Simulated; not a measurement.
**C on a two-dimensional sheet of SnO of the antiPbO type: a line through an energy map**

How does the energy of C on a two-dimensional sheet of SnO of the antiPbO type (4 atoms of substrate and one adsorbate in a 1 × 1 cell) vary with height of C5 above the plane of O3, at position of C5 along the diagonal of the surface cell, from above O3 = 0.83 Å?

Program: an electronic-structure code. Level of theory: DFT PBE+D3(BJ), scalar-relativistic, plane waves, PAW. These are calculated values, not measurements.

**1. Starting point**

Symmetry: Cm, No. 8, monoclinic system. Conventional cell: a = 6.679 Å, b = 6.679 Å, c = 17.727 Å, α = 90.00°, β = 90.00°, γ = 90.00°. Around Sn (site symmetry 1) lie 1 C at 2.09 Å and 4 O at 2.39 Å. Around O (site symmetry m) lie 1 C at 1.02 Å. O (site symmetry m) is surrounded by 4 Sn at 2.39 Å. C (site symmetry m) is surrounded by 1 O at 1.02 Å.

Structure file:

```cif
data_structure
_symmetry_space_group_name_H-M 'P 1'
_symmetry_Int_Tables_number 1
_cell_length_a 4.7230
_cell_length_b 4.7230
_cell_length_c 17.7275
_cell_angle_alpha 90.000
_cell_angle_beta 90.000
_cell_angle_gamma 90.000
_cell_volume 395.44
loop_
_atom_site_label
_atom_site_type_symbol
_atom_site_fract_x
_atom_site_fract_y
_atom_site_fract_z
_atom_site_occupancy
Sn1 Sn 0.00000 0.00000 0.24616 1
Sn2 Sn 0.50000 0.50000 0.24616 1
O1 O 0.00000 0.50000 0.26668 1
O2 O 0.50000 0.00000 0.22564 1
C1 C 0.12500 0.62500 0.29939 1
```

This is the geometry of the first run shown, built on a cell relaxed beforehand with the same method.

**2. Plan of the line**

Atoms count from 1 in the order of the input.

C is moved along a line over the surface and along the normal, above a rigid substrate.

The axes are (1) position of C5 along the diagonal of the surface cell, from above O3: 8 values from 0.00 to 5.84 Å, periodic; (2) height of C5 above the plane of O3: 8 values from 0.25 to 3.17 Å.

Nothing else is relaxed. Points are written as (first, second).

**3. Grid point (0.83 Å, 0.58 Å)**

The cell repeats along c, and a dipole correction in the vacuum removes the field between the copies.

input.yaml

```yaml
crystal:
  lattice:
    - [4.7229721006, 0.0, 0.0]
    - [0.0, 4.7229721006, 0.0]
    - [0.0, 0.0, 17.7274999981]
  atoms:
    - { symbol: Sn, position: [0.0, 0.0, 0.2461571005] }
    - { symbol: Sn, position: [0.5, 0.5, 0.2461571005] }
    - { symbol: O, position: [0.0, 0.5, 0.2666760682] }
    - { symbol: O, position: [0.5, 0.0, 0.2256381329] }
    - { symbol: C, position: [0.125, 0.625, 0.2993935974], spin: 2.0 }
basis:
  ecutwfc: 420
kpoints:
  mp_grid: { grid: [6, 6, 1] }
hamiltonian:
  xc: pbe
  pseudopotentials: { kind: paw, paw: { folder: soft_1 } }
  dispersion: d3bj
scf:
  occupations: { method: gaussian, width: 0.05 }
output:
  forces: true
  eigenvalues: true
  populations: true
  write_density: true
  write_potential: true
  elf: true
  volumetric_format: npy
magnetization:
  spin_polarized: true
efield:
  axis: 3
  dipole_correction: true
  ramp_width: 0.04
```

Launch:

```sh
> dft run input.yaml --threads 1 --pin off --max-ram 3072MiB --backend cpu --events-out ev --progress --plain --runs-dir out
```

The program printed:

```text
Warning: RAYON_NUM_THREADS=1 ignored (pool sized by the plan → 1); use --threads N
Engine: dft, aarch64-unknown-linux-gnu
Pseudopotentials: kind: paw
Pseudopotential: Sn, paw, valence charge 14, recommended cutoff 420 eV (normal), <dir>
Pseudopotential: O, paw, valence charge 6, recommended cutoff 420 eV (normal), <dir>
Pseudopotential: C, paw, valence charge 4, recommended cutoff 420 eV (normal), <dir>
Functional definition: PBE
  parameter kappa = 0.804
  parameter beta = 0.06672455060314922
  exchange = pbe_x(kappa = kappa, mu = beta*pi^2/3)
  correlation = pbe_c(beta = beta)
Crystal: 5 atoms, lattice volume = 395.438 Å³
Basis set: ecut = 420 eV, 7707 PW (Γ), exchange–correlation on 64×64×240 points (8 copies of the dense FFT grid, shifted against one another)
Bands: 28, of which v1, the nominal top of the filled ones, is band 22 counted from 1 (21 counted from 0)
Symmetry: 2 space group operations
k-points: 13 of 36 (time reversal used)
Non-local potential: Sn, projectors of the file, l = 0: 2, l = 1: 2, l = 2: 2, l = 3: 1
Non-local potential: O, projectors of the file, l = 0: 2, l = 1: 2, l = 2: 1
Non-local potential: C, projectors of the file, l = 0: 2, l = 1: 2, l = 2: 1
PAW form: soft (Blöchl's): semilocal exchange-correlation on the pseudo side does not see the compensation charge
PAW one-centre angular grid: Sn, 590 points (default); XC on 64 Gauss nodes
PAW one-centre angular grid: O, 110 points (default); XC on 64 Gauss nodes
PAW one-centre angular grid: C, 110 points (default); XC on 64 Gauss nodes
Initial density: superposition of atomic densities (neutral atoms: chi_scale 0, normalization atom)
Starting moments: Σ|m| = 2 μB on 1 of 5 sites
Initial wavefunctions: pseudopotential atomic-orbital guess
Functional: x = pbe(κ = 0.804, μ = 0.2195149727645171), c = pbe(β = 0.06672455060314922)
SCF iter   1: F=—  HF=-13428.764132 eV  |F-HF|=—  |Δ(HF+E_count)|=         —  Δρ=3.78e-2 (↑3.44e-2 ↓3.78e-2)  dr2=2.24e1  dr2_m=4.33e-1  M=1.511 μB ∫|m|=1.520 μB  β_m=0.30  ethr=3.10e-3  p=0.000 e·Å  D=6.19e-7 V/Å  ΔV_dip=-0.00 eV  dr2_dipole=1.10e-2  V_vac-E_F(+/−)=5.70/5.70 eV  ⟨swp⟩=9.1  Hψ=4263  notcnv=0
efield: sawtooth ramp at fractional position 0.7425 (placed from the atoms, in the widest stretch of the axis that holds none; the zero of the levels goes with the place), width 0.0400; the density the first Hamiltonian is built on has a dipole p = 0.000 e·Å; the dipole correction subtracts the counter field D = 6.19e-7 V/Å, which shifts the + side's vacuum level by -0.00 eV against the − side's; the planar-averaged density in the ramp window peaks in size at 6.2e-7 e/Å³
preconditioner: auto → Resta (q_TF=auto, 1.892 Å⁻¹)  ε∞=1.5  [insulator: Δε(μ)=0.124 eV  Ē_g=17.352 eV  σ=0.050 eV  W_gap=0.52  n_scr=42 (ndim 8)  ℏωp=12.1 eV  f_vac=0.718  D(μ)=1.75/eV (n_scr^D=4)  ε∞_Penn≈1.5  vacuum switching on, ρ_ref=2.2e-2 e/Å³]
spin=Collinear: Resta preconditioning applied to the charge; magnetization (m = ρ↑ − ρ↓) channel mixes plain (no charge-response kernel on spin).
SCF iter   2: F=—  HF=-13423.767821 eV  |F-HF|=—  |Δ(HF+E_count)|=    5.00e0  Δρ=1.79e-2 (↑1.72e-2 ↓1.79e-2)  dr2=1.71e0  dr2_m=6.22e-1  M=0.430 μB ∫|m|=0.505 μB  β_m=0.30  ethr=3.10e-3  p=-0.049 e·Å  D=-2.22e-2 V/Å  ΔV_dip=0.39 eV  dr2_dipole=1.49e-1  V_vac-E_F(+/−)=4.26/3.87 eV  ⟨swp⟩=3.9  Hψ=1915  notcnv=0  defer=39  κ⁻¹=1.0e0(r=1)
preconditioner: auto → LDOS  [metal: Δε(μ)=0.051 eV  Ē_g=17.048 eV  σ=0.050 eV  W_gap=0.49  n_scr=42 (ndim 8)  ℏωp=12.1 eV  f_vac=0.727  D(μ)=2.98/eV (n_scr^D=6)]
spin=Collinear: LDOS preconditioning applied to the charge; magnetization (m = ρ↑ − ρ↓) channel mixes plain (no charge-response kernel on spin).
SCF iter   3: F=—  HF=-13423.720967 eV  |F-HF|=—  |Δ(HF+E_count)|=   4.69e-2  Δρ=1.25e-2 (↑1.19e-2 ↓1.25e-2)  dr2=8.21e-1  dr2_m=3.44e-1  M=0.436 μB ∫|m|=0.478 μB  β_m=0.30  ethr=3.10e-3  p=-0.006 e·Å  D=-2.64e-3 V/Å  ΔV_dip=0.05 eV  dr2_dipole=7.02e-2  V_vac-E_F(+/−)=4.07/4.03 eV  ⟨swp⟩=2.3  Hψ=1058  notcnv=0  defer=37  κ⁻¹=8.8e-3(r=2)
SCF iter   4: F=—  HF=-13423.660128 eV  |F-HF|=—  |Δ(HF+E_count)|=   6.08e-2  Δρ=8.34e-3 (↑8.34e-3 ↓6.82e-3)  dr2=1.45e-1  dr2_m=1.87e-1  M=0.410 μB ∫|m|=0.446 μB  β_m=0.30  ethr=1.87e-3  p=0.067 e·Å  D=3.08e-2 V/Å  ΔV_dip=-0.55 eV  dr2_dipole=5.16e-3  V_vac-E_F(+/−)=3.59/4.14 eV  ⟨swp⟩=2.6  Hψ=1543  notcnv=0  defer=38  κ⁻¹=6.4e-4(r=3)
SCF iter   5: F=—  HF=-13423.737805 eV  |F-HF|=—  |Δ(HF+E_count)|=   7.77e-2  Δρ=6.75e-3 (↑6.75e-3 ↓5.36e-3)  dr2=1.05e-1  dr2_m=1.27e-1  M=0.227 μB ∫|m|=0.294 μB  β_m=0.30  ethr=3.29e-4  p=0.077 e·Å  D=3.51e-2 V/Å  ΔV_dip=-0.62 eV  dr2_dipole=1.34e-2  V_vac-E_F(+/−)=3.50/4.12 eV  ⟨swp⟩=3.3  Hψ=1331  notcnv=0  defer=37  κ⁻¹=3.5e-4(r=4)
SCF iter   6: F=—  HF=-13423.785144 eV  |F-HF|=—  |Δ(HF+E_count)|=   4.73e-2  Δρ=5.49e-3 (↑5.49e-3 ↓4.24e-3)  dr2=8.57e-2  dr2_m=8.04e-2  M=0.127 μB ∫|m|=0.217 μB  β_m=0.37  ethr=2.38e-4  p=0.089 e·Å  D=4.07e-2 V/Å  ΔV_dip=-0.72 eV  dr2_dipole=1.03e-2  V_vac-E_F(+/−)=3.43/4.15 eV  ⟨swp⟩=1.8  Hψ=833  notcnv=0  defer=38
Mixer restart at iter 6: flushing history
spin-set hold released at iteration 6 (site moments contracting): the magnetisation degrees of freedom join the quasi-Newton model from the next iteration; the mixer history was flushed
SCF iter   7: F=—  HF=-13423.820476 eV  |F-HF|=—  |Δ(HF+E_count)|=   3.53e-2  Δρ=4.15e-3 (↑4.15e-3 ↓3.06e-3)  dr2=5.93e-2  dr2_m=4.32e-2  M=0.071 μB ∫|m|=0.167 μB  β_m=0.65  ethr=1.95e-4  p=0.096 e·Å  D=4.38e-2 V/Å  ΔV_dip=-0.78 eV  dr2_dipole=6.52e-3  V_vac-E_F(+/−)=3.39/4.17 eV  ⟨swp⟩=1.7  Hψ=755  notcnv=0  defer=38
density mixer auto → msr1: a metal under ldos (density of states about μ 0.93 of a free-electron gas's, 42 screened modes)
SCF iter   8: F=—  HF=-13423.858535 eV  |F-HF|=—  |Δ(HF+E_count)|=   3.81e-2  Δρ=6.82e-4 (↑5.48e-4 ↓6.82e-4)  dr2=4.49e-3  dr2_m=8.16e-4  M=-0.006 μB ∫|m|=0.030 μB  β_m=0.68  ethr=1.35e-4  p=0.121 e·Å  D=5.53e-2 V/Å  ΔV_dip=-0.98 eV  dr2_dipole=4.06e-4  V_vac-E_F(+/−)=3.23/4.21 eV  ⟨swp⟩=2.9  Hψ=1463  notcnv=0  defer=37
SCF iter   9: F=—  HF=-13423.859496 eV  |F-HF|=—  |Δ(HF+E_count)|=   9.61e-4  Δρ=3.03e-4 (↑1.89e-4 ↓3.03e-4)  dr2=7.01e-4  dr2_m=1.26e-4  M=-0.002 μB ∫|m|=0.015 μB  β_m=0.70  ethr=1.02e-5  p=0.127 e·Å  D=5.80e-2 V/Å  ΔV_dip=-1.03 eV  dr2_dipole=2.85e-7  V_vac-E_F(+/−)=3.20/4.22 eV  ⟨swp⟩=3.2  Hψ=1367  notcnv=0  defer=34
SCF iter  10: F=—  HF=-13423.859736 eV  |F-HF|=—  |Δ(HF+E_count)|=   2.40e-4  Δρ=1.17e-4 (↑9.11e-5 ↓1.17e-4)  dr2=1.44e-4  dr2_m=1.77e-5  M=0.002 μB ∫|m|=0.007 μB  β_m=0.70  ethr=1.59e-6  p=0.128 e·Å  D=5.87e-2 V/Å  ΔV_dip=-1.04 eV  dr2_dipole=9.01e-6  V_vac-E_F(+/−)=3.18/4.22 eV  ⟨swp⟩=2.0  Hψ=1222  notcnv=0  defer=34
SCF iter  11: F=—  HF=-13423.859758 eV  |F-HF|=—  |Δ(HF+E_count)|=   2.27e-5  Δρ=4.49e-5 (↑2.36e-5 ↓4.49e-5)  dr2=1.32e-5  dr2_m=2.40e-6  M=0.000 μB ∫|m|=0.003 μB  β_m=0.79  ethr=3.26e-7  p=0.129 e·Å  D=5.92e-2 V/Å  ΔV_dip=-1.05 eV  dr2_dipole=2.07e-7  V_vac-E_F(+/−)=3.18/4.23 eV  ⟨swp⟩=2.5  Hψ=1115  notcnv=0  defer=34
SCF iter  12: F=—  HF=-13423.859813 eV  |F-HF|=—  |Δ(HF+E_count)|=   5.42e-5  Δρ=1.36e-5 (↑1.33e-5 ↓1.36e-5)  dr2=1.90e-6  dr2_m=3.79e-7  M=0.000 μB ∫|m|=0.001 μB  β_m=0.78  ethr=3.01e-8  p=0.129 e·Å  D=5.92e-2 V/Å  ΔV_dip=-1.05 eV  dr2_dipole=7.62e-8  V_vac-E_F(+/−)=3.17/4.22 eV  ⟨swp⟩=2.5  Hψ=1240  notcnv=0  defer=34
SCF iter  13: F=—  HF=-13423.859814 eV  |F-HF|=—  |Δ(HF+E_count)|=   1.53e-6  Δρ=3.74e-6 (↑3.39e-6 ↓3.74e-6)  dr2=9.90e-8  dr2_m=2.99e-8  M=0.000 μB ∫|m|=0.000 μB  β_m=0.78  ethr=2.27e-10  p=0.129 e·Å  D=5.92e-2 V/Å  ΔV_dip=-1.05 eV  dr2_dipole=5.57e-9  V_vac-E_F(+/−)=3.17/4.22 eV  ⟨swp⟩=19.3  Hψ=7398  notcnv=0
SCF iter  14: F=—  HF=-13423.859814 eV  |F-HF|=—  |Δ(HF+E_count)|=   1.43e-7  Δρ=1.32e-6 (↑1.32e-6 ↓1.28e-6)  dr2=8.93e-9  dr2_m=4.87e-9  M=0.000 μB ∫|m|=0.000 μB  β_m=0.86  ethr=2.25e-10  p=0.129 e·Å  D=5.92e-2 V/Å  ΔV_dip=-1.05 eV  dr2_dipole=1.57e-9  V_vac-E_F(+/−)=3.18/4.22 eV  ⟨swp⟩=13.5  Hψ=5646  notcnv=0
SCF iter  15: F=—  HF=-13423.859814 eV  |F-HF|=—  |Δ(HF+E_count)|=   2.99e-8  Δρ=6.74e-7 (↑6.74e-7 ↓6.29e-7)  dr2=9.40e-10  dr2_m=1.30e-9  M=0.000 μB ∫|m|=0.000 μB  β_m=0.93  ethr=2.03e-11  p=0.129 e·Å  D=5.92e-2 V/Å  ΔV_dip=-1.05 eV  dr2_dipole=6.46e-13  V_vac-E_F(+/−)=3.18/4.22 eV  ⟨swp⟩=12.4  Hψ=5095  notcnv=0
SCF iter  16: F=—  HF=-13423.859814 eV  |F-HF|=—  |Δ(HF+E_count)|=   4.91e-9  Δρ=4.12e-7 (↑4.12e-7 ↓2.66e-7)  dr2=2.97e-10  dr2_m=3.71e-10  M=0.000 μB ∫|m|=0.000 μB  β_m=0.96  ethr=2.14e-12  p=0.129 e·Å  D=5.92e-2 V/Å  ΔV_dip=-1.05 eV  dr2_dipole=1.77e-12  V_vac-E_F(+/−)=3.18/4.22 eV  ⟨swp⟩=9.7  Hψ=4656  notcnv=0
SCF iter  17: F=—  HF=-13423.859814 eV  |F-HF|=—  |Δ(HF+E_count)|=   1.05e-9  Δρ=1.55e-7 (↑1.43e-7 ↓1.55e-7)  dr2=1.12e-10  dr2_m=5.47e-11  M=0.000 μB ∫|m|=0.000 μB  β_m=0.95  ethr=1.00e-12  p=0.129 e·Å  D=5.92e-2 V/Å  ΔV_dip=-1.05 eV  dr2_dipole=6.85e-12  V_vac-E_F(+/−)=3.18/4.22 eV  ⟨swp⟩=9.2  Hψ=4398  notcnv=0
SCF iter  18: F=-13423.859814 eV  HF=-13423.859814 eV  |F-HF|=9.64e-11  |Δ(HF+E_count)|=  3.53e-10  Δρ=6.61e-8 (↑6.61e-8 ↓3.62e-8)  dr2=2.27e-11  dr2_m=5.41e-12  M=0.000 μB ∫|m|=0.000 μB  ethr=1.00e-12  p=0.129 e·Å  D=5.92e-2 V/Å  ΔV_dip=-1.05 eV  dr2_dipole=4.19e-14  V_vac-E_F(+/−)=3.18/4.22 eV  ⟨swp⟩=8.5  Hψ=4093  notcnv=0
SCF 1 converged in 18 iterations: F = -13423.859814 eV  dr2 = 2.27e-11
WARN: the starting moments were not kept: the SCF closed with an absolute magnetisation of 1.2e-5 μB, where they sum to 2 μB in size (1 site). That is at most 0.1 of that sum. Measured as dr2_m measures the in/out step, that magnetisation stands 2.9e-11 eV from none, at or under the dr2_threshold of 1.0e-7 eV: it is no larger than a step whose dr2_m would equal this threshold. The system may hold no moment; this SCF shows only that its start led to no more than that. To try another start: raise the starting moments (crystal.atoms[].spin, magnetization.per_species, magnetization.initial_magnetization, or on a non-collinear deck that types none of these the spinor_matrix: blocks that start its atoms; where the total moment is fixed, keep their sum and leave initial_magnetization as it is; typed ones take the place of any that the run laid by itself, positive ones on a crystal's lanthanoids without a Hubbard term where scf.initial_density.shell_occupations: [] is typed) or, if the notice of its spin-set hold's release reads "site moments contracting" or "site moments show no strong build", lengthen the hold (scf.mixing.spin_hold: { on: { confirm: 4 } }). Each may lead to a state that holds a moment. A second SCF, from the converged charge density, with the starting moments and any scf.initial_density.shell_occupations laid on it anew, would have followed, and was not run: the deck does not ask for one (magnetization.retry_lost_moments is false, the default). To let it run, set magnetization.retry_lost_moments: true and run the deck again, where that key's refused combinations let it; where memory then withholds it, that run's warning says so.
SCF converged after 18 iterations
Magnetization: 0.0000 μB (22.0000 up, 22.0000 down)
Absolute magnetization: 0.0000 μB (∫|ρ↑−ρ↓|, with the PAW one-centre terms)
Spin contamination: 0.0000 ħ² per cell (⟨S²⟩ above its minimum at these occupations)
Per-site moments (μB) at R_I (Å): [(2.2997378522196544e-7, 0.8629091126934038), (2.2997378528957317e-7, 0.8629091126934038), (1.2587142338750744e-7, 0.4193478011508522), (3.5656171698030204e-6, 0.9856014371679027), (-8.980809628604861e-8, 0.4193478011508522)]
Free energy (F): -13423.859814 eV
Harris-Foulkes:  -13423.859814 eV  (|F-HF|=9.64e-11)
Internal energy: -13423.857874 eV  (E = F + TS)
E sigma→0 (E₀):  -13423.858844 eV
Entropy (-TS):   -0.001940 eV (-0.388 meV/atom)
Fermi energy:    -0.869800 eV
Dipole field:    D = 0.059177 V/Å  (p = 0.129321 e·Å, saw-weighted, corrected)
Work function:   Φ+ = 3.1752 eV   Φ− = 4.2242 eV
Levels:          The Fermi level and band energies are counted from a zero that moves with the ramp; work functions are not
--- Per-component energies (eV) ---
  E_band       = -706.860848
  E_kinetic    = 772.423372
  E_local      = -20839.016486  (includes V_loc(G=0)·N_el)
  E_nonlocal   = 428.255022
  E_hartree    = 10036.376651
  E_xc         = -442.590201
  E_vxc        = -401.243953  (∫ρ·V_xc dr)
  E_paw        = -9164.598898  (= ΣΔE_a)
  E_vpaw       = -740.573805  (= ΣTr[D̂ρ^β])
  E_aug_tail   = 0.002186  (compensation charges beyond the density's cutoff)
  E_efield     = 0.003826  (sawtooth field / dipole correction)
  E_vefield    = 0.539359  (∫n·V_field dr)
  E_ewald      = 5785.805768
  E_disp       = -0.519114  (pairwise vdW)
  E_smearing   = -0.001940  (= −TS)
  E_closure    = -0.000000  (closes the sum)
  Σ components = -13423.859814   (vs F -13423.859814, Δ=0.00e0)
--- Forces (eV/Å), atoms counted from 1 ---
  atom   1  Sn    -0.52555652     2.96080332    -2.22269523
  atom   2  Sn     2.96080332    -0.52555652    -2.22269523
  atom   3  O    -19.49236718   -19.49236718   -16.62250119
  atom   4  O     -0.49033008    -0.49033008     1.05959349
  atom   5  C     17.54745095    17.54745095    20.00829219
  max |Σ_I F_I| component: 5.97e-6 eV/Å
--- Band table (eV; the first three rows and the last of 26) ---
  k-point 0 ↑: bands = ["-30.0684", "-23.1493", "-23.0836", "-23.0702", "-23.0024", "-22.9972", "-22.9019", "-22.8636", "-22.7494", "-22.7418", "-22.7026", "-18.7583", "-13.8221", "-12.9562", "-12.4619", "-9.9810", "-6.6540", "-6.1070", "-5.8291", "-4.6355", "-4.0489", "-0.4792", "-0.2960", "-0.0909", "2.0732", "2.1556", "2.9042", "2.9898"]
  k-point 1 ↑: bands = ["-30.0596", "-23.1396", "-23.1094", "-23.0508", "-23.0072", "-22.9893", "-22.8902", "-22.8812", "-22.7507", "-22.7438", "-22.7103", "-18.7857", "-13.8348", "-12.9932", "-12.4846", "-9.9479", "-7.0168", "-5.9683", "-5.3550", "-4.2829", "-4.0618", "-0.7656", "-0.2869", "-0.0340", "1.8657", "2.2009", "2.8036", "3.0874"]
  k-point 2 ↑: bands = ["-30.0419", "-23.1668", "-23.0892", "-23.0366", "-23.0119", "-22.9721", "-22.9299", "-22.8525", "-22.7537", "-22.7473", "-22.7329", "-18.8414", "-13.8640", "-13.0457", "-12.5301", "-9.9574", "-7.0919", "-5.9438", "-4.8553", "-4.0793", "-3.3712", "-1.0297", "-0.3704", "0.0290", "1.1539", "2.2182", "2.5726", "2.9996"]
  k-point 12 ↓: bands = ["-29.9977", "-23.1894", "-23.1734", "-23.0244", "-23.0095", "-22.9788", "-22.9718", "-22.7934", "-22.7439", "-22.7404", "-22.7161", "-18.9224", "-14.0947", "-13.4297", "-12.4868", "-9.0691", "-7.2600", "-6.5568", "-4.0849", "-2.4888", "-1.9424", "-1.1885", "-1.1564", "-0.9898", "0.5744", "0.5833", "2.6601", "4.2209"]
--- Löwdin populations: 5 sites ---
  site symbol       q [e]    m [muB]
     0     Sn     13.3773     0.0000
     1     Sn     13.3773     0.0000
     2      O      6.1559     0.0000
     3      O      6.7413     0.0000
     4      C      4.0605    -0.0000
  spilling = 0.006538 (of n_electrons = 44.000000)
```

Run time: 63 s. Hardware: 1 thread of Arm Neoverse V1, shared host; peak memory 0.59 GiB.

From the log: work function 3.18 eV (top face), 4.22 eV (bottom face); dipole along +c 0.129 e·Å per cell.

Plane-averaged electrostatic potential energy of an electron across the slab, counted from the Fermi level:

(z (Å), V (eV)): (0.00, 4.22), (0.30, 4.22), (0.59, 4.22), (0.89, 4.22), (1.18, 4.21), (1.48, 4.19), (1.77, 4.15), (2.07, 4.07), (2.36, 3.88), (2.66, 3.49), (2.95, 2.64), (3.25, 0.78), (3.55, -4.28), (3.84, -9.33), (4.14, -10.53), (4.43, -10.87), (4.73, -11.59), (5.02, -10.76), (5.32, -5.89), (5.61, -1.97), (5.91, 0.84), (6.20, 2.22), (6.50, 2.76), (6.80, 2.99), (7.09, 3.09), (7.39, 3.14), (7.68, 3.16), (7.98, 3.17), (8.27, 3.17), (8.57, 3.17), (8.86, 3.17), (9.16, 3.17), (9.45, 3.17), (9.75, 3.17), (10.05, 3.17), (10.34, 3.17), (10.64, 3.17), (10.93, 3.17), (11.23, 3.17)

Per atom:

| atom | Löwdin electrons |
| --- | --- |
| Sn1 | 13.38 |
| Sn2 | 13.38 |
| O3 | 6.16 |
| O4 | 6.74 |
| C5 | 4.06 |

The Löwdin counts miss 0.29 of the 44 electrons, which the atomic orbitals do not span, so they are no charges.

Axes a, b and c in the maps are those of this run's conventional cell (a, b, c = 6.679, 6.679, 17.727 Å).

Density in a lattice plane of the grid's cell (edges 6.68 and 17.73 Å, at 0.250 of the third edge), which holds O and C.

Ten even steps from ' ' (0.00 e/Å³) to '@' (3.78 e/Å³):
```
                    
                    
                    
                    
                    
                    
                    
                    
                    
                    
                    
                    
                    
    --##==..        
    @@@@..    ****  
              ++++  
                    
                    
                    
                    
```
Columns run along the first of these edges and rows up along the second, over one cell in 10 and 20 even steps from the bottom left corner. Atoms in the plane (fractional): O at (0.25, 0.27), O at (0.75, 0.23), C at (0.38, 0.30).

ELF in the same plane.

Ten even steps from '0' (0.00) to '9' (0.88):
```
0000000000
0000000000
0000000000
0000000000
0000000000
0000000000
0000000000
0000000000
0000000000
0000000000
0000000000
0001200000
0006970000
1288290221
1297423983
1011014993
0000001330
0000000000
0000000000
0000000000
```
Columns run along the first of these edges and rows up along the second, over one cell in 10 and 20 even steps from the bottom left corner. Atoms in the plane (fractional): O at (0.25, 0.27), O at (0.75, 0.23), C at (0.38, 0.30).

Both are smooth fields of the valence electrons: close to the nuclei they are not physical.

Maxima of ELF outside the ion cores: 0.93 beside C, off the lines to its neighbours, 0.8 Å from C; 0.88 beside O, off the lines to its neighbours, 0.6 Å from O; 0.83 in the shell around O, 0.6 Å from O.

(Part 1 of 2 ends here.)
